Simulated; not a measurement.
F2HOSSi, SMILES O[Si](F)(F)[S], a rigid torsion scan

Run with the DFT code, driven from Python.

`run_torsion.py`:
```python
"""Rigid torsion scan of F2HOSSi."""

import dft as az
from ase import Atoms

atoms = Atoms(["O", "Si", "F", "F", "S", "H"], positions=[
    [-0.7717, -0.198, 1.0553],
    [0.3199, -0.229, -0.1466],
    [1.7428, -0.1057, 0.4914],
    [0.2368, -1.5813, -0.9584],
    [-0.0794, 1.4266, -1.4039],
    [-1.4063, 0.6234, 0.9161],
])

# start the scan from a relaxed geometry
first = (
    az.Crystal.molecule_from_ase(atoms).calculation()
    .basis(gaussian="6-31G*")
    .spin("collinear", total=1)
    .functional("pbe0")
    .relax(force_tolerance=0.02, max_steps=80)
)
atoms.positions = first.run(threads=1).report["positions_ang"]

start = atoms.get_dihedral(2, 1, 0, 5)
energies = {}
for turn in range(0, 360, 30):
    turned = atoms.copy()
    turned.set_dihedral(2, 1, 0, 5, start + turn, indices=[0, 5])
    calc = (
        az.Crystal.molecule_from_ase(turned).calculation()
        .basis(gaussian="6-31G*")
        .correlation("mp2")
        .spin("collinear", total=1)
    )
    energies[round((start + turn) % 360)] = calc.run(threads=1).report["free_energy_ev"]
floor = min(energies.values())
print("dihedral F2-Si1-O0-H5 (deg)   E - E(min) (kJ/mol)")
for angle, e in sorted(energies.items()):
    print(f"{angle:8d} {96.485332 * (e - floor):14.3f}  " + "#" * int(30 * (e - floor) / max(max(energies.values()) - floor, 1e-9)))
```

```console
$ python run_torsion.py
dihedral F2-Si1-O0-H5 (deg)   E - E(min) (kJ/mol)
      26          4.527  ###########
      56          8.992  #######################
      86         11.719  ##############################
     116          8.014  ####################
     146          2.351  ######
     176          0.000
     206          1.422  ###
     236          4.188  ##########
     266          5.942  ###############
     296          3.691  #########
     326          0.410  #
     356          0.703  #
```

What to keep in mind:
- The scan is rigid and the energies are electronic, in a modest basis. With rigid groups the curve can differ much from the relaxed path, the start wasn't checked as a minimum of this torsion, and equivalent turns needn't return to the same energy.
- The start is relaxed with a density functional and scanned with the wavefunction method, so it isn't exactly that method's minimum.
- Timing: 4.5 min on 1 thread of Arm Neoverse V2 (shared host), peak memory 0.34 GiB.
